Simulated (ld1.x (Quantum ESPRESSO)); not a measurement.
# A PAW potential for Cr, from input to tests

Task: generate the file, and judge it by its errors in other configurations, its logarithmic derivatives, its ghosts and its cutoff.

The numbers are computed with ld1.x (Quantum ESPRESSO) 7.5 (PBE, scalar-relativistic, spin-unpolarised reference atom).

**1. Settings**

Typed settings, in words:

- element: chromium (Cr, Z = 24)
- type: PAW
- frozen core: [Ne]
- valence charge: 14
- reference configuration: 3s2 3p6 3d5 4s1 4p0
- partial waves: 3s (bound): rcut 1.20, rcutus 1.40 bohr; 4s (bound): rcut 1.20, rcutus 1.40 bohr; 3p (bound): rcut 1.45, rcutus 1.85 bohr; 4p (bound, empty): rcut 1.45, rcutus 1.85 bohr; 3d (bound): rcut 1.10, rcutus 1.30 bohr; 3d channel at 1.85 Ry: rcut 1.10, rcutus 1.30 bohr
- local potential: all-electron potential smoothed inside 1.00 bohr (lloc = -1)
- core correction: Bessel-smoothed model core, default radius (core density twice the valence density)
- augmentation charge: BESSEL, radius 1.05 bohr

**2. Generation**

The input, Cr.in:

```
 &input
   title='Cr', zed=24., rel=1, dft='PBE', iswitch=3,
   config='[Ar] 3d5 4s1 4p0',
   nld=3, rlderiv=2.00, eminld=-7.0, emaxld=5.0, deld=0.02
 /
 &inputp
   pseudotype=3, lpaw=.true., tm=.true., lloc=-1, rcloc=1.00,
   nlcc=.true., new_core_ps=.true.,
   which_augfun='BESSEL', rmatch_augfun=1.05,
   file_pseudopw='Cr.UPF', file_wfcaegen='ae.wfc', file_wfcncgen='nc.wfc', file_beta='beta', file_chi='chi', file_wfcusgen='us.wfc'
 /
6
3S  1  0   2.00   0.00  1.20  1.40  0.0
4S  2  0   1.00   0.00  1.20  1.40  0.0
3P  2  1   6.00   0.00  1.45  1.85  0.0
4P  3  1   0.00   0.00  1.45  1.85  0.0
3D  3  2   5.00   0.00  1.10  1.30  0.0
3D  3  2   0.00   1.85  1.10  1.30  0.0
 &test
   configts(1)='3s2 3p6 3d5 4s1 4p0'
 /
```

Launch:

```bash
$ ld1.x < Cr.in > Cr.out
```

The output, Cr.out (without the banner and most projector matrices):

```text
     Program LD1 v.7.5
     --------------------------- All-electron run ----------------------------

     Cr
     scalar relativistic calculation

     atomic number is 24.00
     dft =PBE   lsd =0 sic =0 latt =0  beta=0.20 tr2=1.0E-14
     Exchange-correlation= PBE
                           (   1   4   3   4   0   0   0)
     mesh =1183 r(mesh) =  99.18097 a.u. xmin = -7.00 dx = 0.01250
     1 Ry =  13.60569312 eV, c = 137.03599908

     n l     nl                  e(Ry)          e(Ha)          e(eV)
     1 0     1S 1( 2.00)      -432.2430      -216.1215     -5880.9659
     2 0     2S 1( 2.00)       -49.0343       -24.5172      -667.1462
     2 1     2P 1( 6.00)       -41.2106       -20.6053      -560.6988
     3 0     3S 1( 2.00)        -5.4382        -2.7191       -73.9910
     3 1     3P 1( 6.00)        -3.3400        -1.6700       -45.4429
     3 2     3D 1( 5.00)        -0.2141        -0.1070        -2.9129
     4 0     4S 1( 1.00)        -0.2945        -0.1473        -4.0069
     4 1     4P 1( 0.00)        -0.0727        -0.0363        -0.9885

     final scf error:  2.9E-15 reached in  30 iterations

     Etot =   -2101.058399 Ry,   -1050.529200 Ha,  -28586.355814 eV

     Ekin =    2122.324354 Ry,    1061.162177 Ha,   28875.693865 eV
     Encl =   -5013.937674 Ry,   -2506.968837 Ha,  -68218.097330 eV
     Eh   =     887.776586 Ry,     443.888293 Ha,   12078.815786 eV
     Exc  =     -97.221665 Ry,     -48.610832 Ha,   -1322.768135 eV

     normalization and overlap integrals

     s(1S/1S) =  1.000000  <r> =   0.0636  <r2> =    0.0054  r(max) =   0.0417
     s(2S/2S) =  1.000000  <r> =   0.2931  <r2> =    0.1015  r(max) =   0.2428
     s(2P/2P) =  1.000000  <r> =   0.2598  <r2> =    0.0831  r(max) =   0.1988
     s(3S/3S) =  1.000000  <r> =   0.9019  <r2> =    0.9400  r(max) =   0.7764
     s(3P/3P) =  1.000000  <r> =   0.9660  <r2> =    1.1034  r(max) =   0.7961
     s(3D/3D) =  1.000000  <r> =   1.5165  <r2> =    3.3298  r(max) =   0.8369
     s(4S/4S) =  1.000000  <r> =   3.4357  <r2> =   13.7956  r(max) =   2.7441
     s(4P/4P) =  1.000000  <r> =   5.2574  <r2> =   33.3166  r(max) =   3.9430

     ------------------------ End of All-electron run ------------------------

     --------------------- Generating PAW atomic setup --------------------

      Generating local potential from pseudized AE potential:
      Matching radius rcloc =   1.0000

      Local pseudo, rcloc= 0.997 Estimated cut-off energy=    24.89 Ry

      Computing core charge for nlcc:

       r > 0.45 : true rho core
      Core charge pseudized with two Bessel functions
      Integrated core pseudo-charge :   6.71
      Wfc-us  3S rcutus= 1.415  Estimated cut-off energy=    26.66 Ry
      Wfc-us  4S rcutus= 1.415  Estimated cut-off energy=    53.55 Ry
      Wfc-us  3P rcutus= 1.863  Estimated cut-off energy=    24.83 Ry
      Wfc-us  4P rcutus= 1.863  Estimated cut-off energy=    47.11 Ry
      Wfc-us  3D rcutus= 1.313  Estimated cut-off energy=    65.91 Ry
      Wfc-us  3D rcutus= 1.313  Estimated cut-off energy=    82.18 Ry

     Required augmentation: BESSEL   radius:    1.050000
     Suggested rho cutoff for augmentation:  88.16 Ry

     Estimated PAW energy = -247.529383 Ryd

     The PAW screened D coefficients
    11.13738     4.20653     0.00000     0.00000     0.00000     0.00000
     4.20653     1.43950     0.00000     0.00000     0.00000     0.00000
     0.00000     0.00000    -1.66294     0.78129     0.00000     0.00000
     0.00000     0.00000     0.78129     0.37620     0.00000     0.00000
     0.00000     0.00000     0.00000     0.00000    -0.69967    -0.44325
     0.00000     0.00000     0.00000     0.00000    -0.44325    -0.23716

     The PAW descreened D coefficients (US)
     4.44711     0.74037     0.00000     0.00000     0.00000     0.00000
     0.74037    -0.00747     0.00000     0.00000     0.00000     0.00000
     0.00000     0.00000    11.15808    -1.36841     0.00000     0.00000
     0.00000     0.00000    -1.36841    -1.85161     0.00000     0.00000
     0.00000     0.00000     0.00000     0.00000     3.20287     2.86362
     0.00000     0.00000     0.00000     0.00000     2.86362     2.56430

     ------------------- End of pseudopotential generation -------------------

     [... the all-electron block is printed once more ...]


     Computing logarithmic derivative in   1.99514
     Computing logarithmic derivative in   1.99514
     Computing the partial wave expansion
     R is outside the sphere for l=    0 j= 0.00
     R is outside the sphere for l=    0 j= 0.00
     R is outside the sphere for l=    1 j= 0.00
     R is outside the sphere for l=    1 j= 0.00
     R is outside the sphere for l=    2 j= 0.00
     R is outside the sphere for l=    2 j= 0.00

     ---------------------- Testing the pseudopotential ----------------------

     Cr
     scalar relativistic calculation

     atomic number is 24.00   valence charge is 14.00
     dft = SLA  PW   PBX  PBC   lsd =0 sic =0 latt =0  beta=0.20 tr2=1.0E-14
     mesh =1183 r(mesh) =  99.18097 xmin = -7.00 dx = 0.01250

     n l     nl             e AE (Ry)        e PS (Ry)    De AE-PS (Ry)
     1 0     3S   1( 2.00)       -5.43824       -5.43825        0.00001
     2 1     3P   1( 6.00)       -3.33999       -3.34000        0.00001
     3 2     3D   1( 5.00)       -0.21409       -0.21411        0.00001
     2 0     4S   1( 1.00)       -0.29450       -0.29451        0.00001
     3 1     4P   1( 0.00)       -0.07265       -0.07266        0.00001

     eps = 8.5E-15  iter = 11

     Etot =   -2101.058399 Ry,   -1050.529200 Ha,  -28586.355814 eV
     Etotps =  -247.529371 Ry,    -123.764686 Ha,   -3367.808667 eV

     Ekin =     199.436137 Ry,      99.718068 Ha,    2713.466875 eV
     Encl =    -496.975682 Ry,    -248.487841 Ha,   -6761.698614 eV
     Ehrt =     147.231859 Ry,      73.615930 Ha,    2003.191495 eV
     Ecxc =     -97.221686 Ry,     -48.610843 Ha,   -1322.768424 eV
     (Ecc =     -29.955536 Ry,     -14.977768 Ha,    -407.565828 eV)

     ---------------------- End of pseudopotential test ----------------------
```

It took 1.3 s on 1 thread of Neoverse-V2, shared host. (Generation and the later configuration tests together.)

Partial waves on a coarse radial grid (AE all-electron, PS pseudo):

| r (bohr) | 3d AE | 3d PS |
| --- | --- | --- |
| 0.093 | 0.0380 | 0.0031 |
| 0.185 | 0.1664 | 0.0236 |
| 0.278 | 0.3326 | 0.0744 |
| 0.370 | 0.4870 | 0.1588 |
| 0.463 | 0.6124 | 0.2733 |
| 0.555 | 0.7024 | 0.4024 |
| 0.648 | 0.7611 | 0.5313 |
| 0.740 | 0.7918 | 0.6402 |
| 0.833 | 0.8016 | 0.7188 |
| 0.925 | 0.7960 | 0.7609 |
| 1.018 | 0.7798 | 0.7704 |
| 1.110 | 0.7569 | 0.7565 |
| 1.203 | 0.7296 | 0.7300 |
| 1.295 | 0.7003 | 0.7003 |
| 1.388 | 0.6696 | 0.6696 |
| 1.480 | 0.6392 | 0.6392 |
| 1.573 | 0.6089 | 0.6089 |
| 1.665 | 0.5798 | 0.5798 |
| 1.758 | 0.5516 | 0.5516 |
| 1.850 | 0.5248 | 0.5248 |
| 1.943 | 0.4990 | 0.4990 |
| 2.035 | 0.4749 | 0.4749 |
| 2.128 | 0.4517 | 0.4517 |
| 2.220 | 0.4300 | 0.4300 |
| 2.313 | 0.4093 | 0.4093 |
| 2.405 | 0.3900 | 0.3900 |

**3. Transferability test**

The input, Cr.test.in:

```
 &input
   title='Cr', zed=24., rel=1, dft='PBE', iswitch=2,
   config='[Ar] 3d5 4s1 4p0'
 /
 &test
   file_pseudo='Cr.UPF', nconf=8,
   configts(1)='3s2 3p6 3d5 4s1 4p0',
   configts(2)='3s2 3p6 3d5 4s0 4p0',
   configts(3)='3s2 3p6 3d4 4s0 4p0',
   configts(4)='3s2 3p6 3d3 4s0 4p0',
   configts(5)='3s2 3p5 3d5 4s1 4p0',
   configts(6)='3s2 3p6 3d5 4s0.5 4p0',
   configts(7)='3s1 3p6 3d5 4s1 4p0',
   configts(8)='3s2 3p6 3d2 4s0 4p0'
 /
```

Launch:

```bash
$ ld1.x < Cr.test.in > Cr.test.out
```

Cr.test.out, the pseudopotential blocks:

```text
     ---------------------- Testing the pseudopotential ----------------------

     Cr
     scalar relativistic calculation

     atomic number is 24.00   valence charge is 14.00
     dft =SLA  PW   PBX  PBC   lsd =0 sic =0 latt =0  beta=0.20 tr2=1.0E-14
     mesh =1183 r(mesh) =  99.18097 xmin = -7.00 dx = 0.01250

     n l     nl             e AE (Ry)        e PS (Ry)    De AE-PS (Ry)
     1 0     3S   1( 2.00)       -5.43824       -5.43825        0.00001
     2 1     3P   1( 6.00)       -3.33999       -3.34000        0.00001
     3 2     3D   1( 5.00)       -0.21409       -0.21411        0.00001
     2 0     4S   1( 1.00)       -0.29450       -0.29451        0.00001
     3 1     4P   1( 0.00)       -0.07265       -0.07266        0.00001

     eps = 8.4E-15  iter = 11

     Etot =   -2101.058399 Ry,   -1050.529200 Ha,  -28586.355814 eV
     Etotps =  -247.529371 Ry,    -123.764686 Ha,   -3367.808667 eV

     Ekin =     199.436137 Ry,      99.718068 Ha,    2713.466875 eV
     Encl =    -496.975682 Ry,    -248.487841 Ha,   -6761.698614 eV
     Ehrt =     147.231859 Ry,      73.615930 Ha,    2003.191495 eV
     Ecxc =     -97.221686 Ry,     -48.610843 Ha,   -1322.768424 eV
     (Ecc =     -29.955536 Ry,     -14.977768 Ha,    -407.565828 eV)

     ---------------------- End of pseudopotential test ----------------------

     ---------------------- Testing the pseudopotential ----------------------

     Cr
     [...]
     n l     nl             e AE (Ry)        e PS (Ry)    De AE-PS (Ry)
     1 0     3S   1( 2.00)       -5.95220       -5.95779        0.00559  !
     2 1     3P   1( 6.00)       -3.85684       -3.85896        0.00212
     3 2     3D   1( 5.00)       -0.72577       -0.72792        0.00215
     2 0     4S   1( 0.00)       -0.73147       -0.73005       -0.00142
     3 1     4P   1( 0.00)       -0.44104       -0.44120        0.00016

     eps = 5.2E-15  iter = 15

     Etot =   -2100.551196 Ry,   -1050.275598 Ha,  -28579.454958 eV
     Etotps =  -247.022755 Ry,    -123.511377 Ha,   -3360.915798 eV
     dEtot_ae =       0.507204 Ry
     dEtot_ps =       0.506617 Ry,   Delta E=       0.000587 Ry

     [...]
     ---------------------- End of pseudopotential test ----------------------

     ---------------------- Testing the pseudopotential ----------------------

     Cr
     [...]
     n l     nl             e AE (Ry)        e PS (Ry)    De AE-PS (Ry)
     1 0     3S   1( 2.00)       -6.99316       -6.98238       -0.01078  !
     2 1     3P   1( 6.00)       -4.88474       -4.87820       -0.00654  !
     3 2     3D   1( 4.00)       -1.67988       -1.67301       -0.00687  !
     2 0     4S   1( 0.00)       -1.37009       -1.37071        0.00061
     3 1     4P   1( 0.00)       -0.98872       -0.99592        0.00720  !

     eps = 6.9E-17  iter = 24

     Etot =   -2099.371357 Ry,   -1049.685678 Ha,  -28563.402430 eV
     Etotps =  -245.843967 Ry,    -122.921984 Ha,   -3344.877573 eV
     dEtot_ae =       1.687043 Ry
     dEtot_ps =       1.685404 Ry,   Delta E=       0.001638 Ry

     [...]
     ---------------------- End of pseudopotential test ----------------------
```

5 tests gave no usable energy difference (3s2 3p6 3d3 4s0 4p0; 3s2 3p5 3d5 4s1 4p0; 3s2 3p6 3d5 4s0.5 4p0; 3s1 3p6 3d5 4s1 4p0; others); the test run stopped with "negative rho".

Excitation and ionisation energies from 3s2 3p6 3d5 4s1 4p0, with the error of the potential.

```csv
valence configuration,charge,ΔE all-electron (eV),error AE − PS (meV)
3s2 3p6 3d5 4s0 4p0,+1,6.901,+8.0
3s2 3p6 3d4 4s0 4p0,+2,22.953,+22
```

**4. Scattering by logarithmic derivatives**

Taken from the files of the generation run. The phase is arctan(r·u′/u) with u = r·R, unwrapped, with energies in Ry. A pole is an energy at which the radial function vanishes at the test radius. The pseudo phase is shifted by a multiple of π to meet the all-electron one at the reference energy. Levels narrower than the energy grid can be missing from the poles. Left out: p, where the overlap operator is not positive , so their phases aren't trusted. The last column is the largest difference on the grid between −1 and +1 Ry.

| channel | radius (bohr) | reference (Ry) | poles AE | poles PS | window around the reference with phases within 0.05 rad (Ry) | largest difference near zero (rad) |
| --- | --- | --- | --- | --- | --- | --- |
| s | 2.00 | -0.29 | -5.30 | -5.30 | the whole range | 0.000 |
| d | 2.00 | -0.21 | 0.43 | 0.43 | the whole range | 0.000 |

Phases (rad) along the scan:

```
E (Ry)    d AE    d PS    s AE    s PS
 -7.00   1.384   1.384   1.333   1.333
 -6.48   1.377   1.377   1.302   1.302
 -5.96   1.368   1.368   1.208   1.208
 -5.44   1.359   1.359  -1.327  -1.327
 -4.92   1.348   1.348  -1.713  -1.713
 -4.40   1.335   1.335  -1.770  -1.770
 -3.88   1.319   1.319  -1.804  -1.804
 -3.36   1.300   1.300  -1.833  -1.833
 -2.84   1.274   1.274  -1.865  -1.865
 -2.32   1.238   1.238  -1.903  -1.903
 -1.80   1.181   1.181  -1.952  -1.952
 -1.28   1.075   1.075  -2.018  -2.018
 -0.76   0.762   0.762  -2.117  -2.117
 -0.24  -0.742  -0.742  -2.278  -2.278
  0.28  -1.499  -1.499  -2.569  -2.569
  0.80  -1.688  -1.688  -3.088  -3.088
  1.32  -1.795  -1.795  -3.701  -3.701
  1.84  -1.893  -1.893  -4.102  -4.102
  2.36  -2.015  -2.015  -4.319  -4.318
  2.88  -2.207  -2.207  -4.445  -4.445
  3.40  -2.575  -2.575  -4.527  -4.526
  3.92  -3.255  -3.256  -4.584  -4.583
  4.44  -3.899  -3.899  -4.627  -4.626
  4.96  -4.231  -4.231  -4.661  -4.660
```

**5. Cutoff and ghost test in a Bessel basis**

A separate test, outside the generator: the pseudo-atom's Hamiltonian at the reference potential is diagonalised in spherical Bessel functions j_l(qr) that vanish at 20 bohr, with q² up to the cutoff.

No cutoffs are read. The overlap operator is not positive in p (lowest eigenvalue -1.534), so the test is not defined there. The ghost test is not conclusive.

**6. Summary of results**

```
                                                quantity                                                value
                                                 cutoffs                                       not determined
                                            bound ghosts                                       not determined
                            largest test error (AE − PS)  +22 meV, for 3s2 3p6 3d4 4s0 4p0 (5 tests unsolved)
largest phase difference near zero energy, channels read                                            0.000 rad
         lowest eigenvalue of the overlap (Bessel basis)                                           -1.534 (p)
```

In words: The overlap operator is not positive definite in p, so a plane-wave run would break down once the basis is large enough. The worst unpolarised test, 3s2 3p6 3d4 4s0 4p0, is off by 22 meV on 23.0 eV; by total energies transferability rates as good where solved. The test run broke off, so later configurations gave nothing; the verdict rests on few tests. No cutoffs are read. Ghosts could not be judged. Near zero energy the phases of the channels with partial waves that could be evaluated agree within 0.001 rad. All of this concerns the isolated atom, not yet a solid.
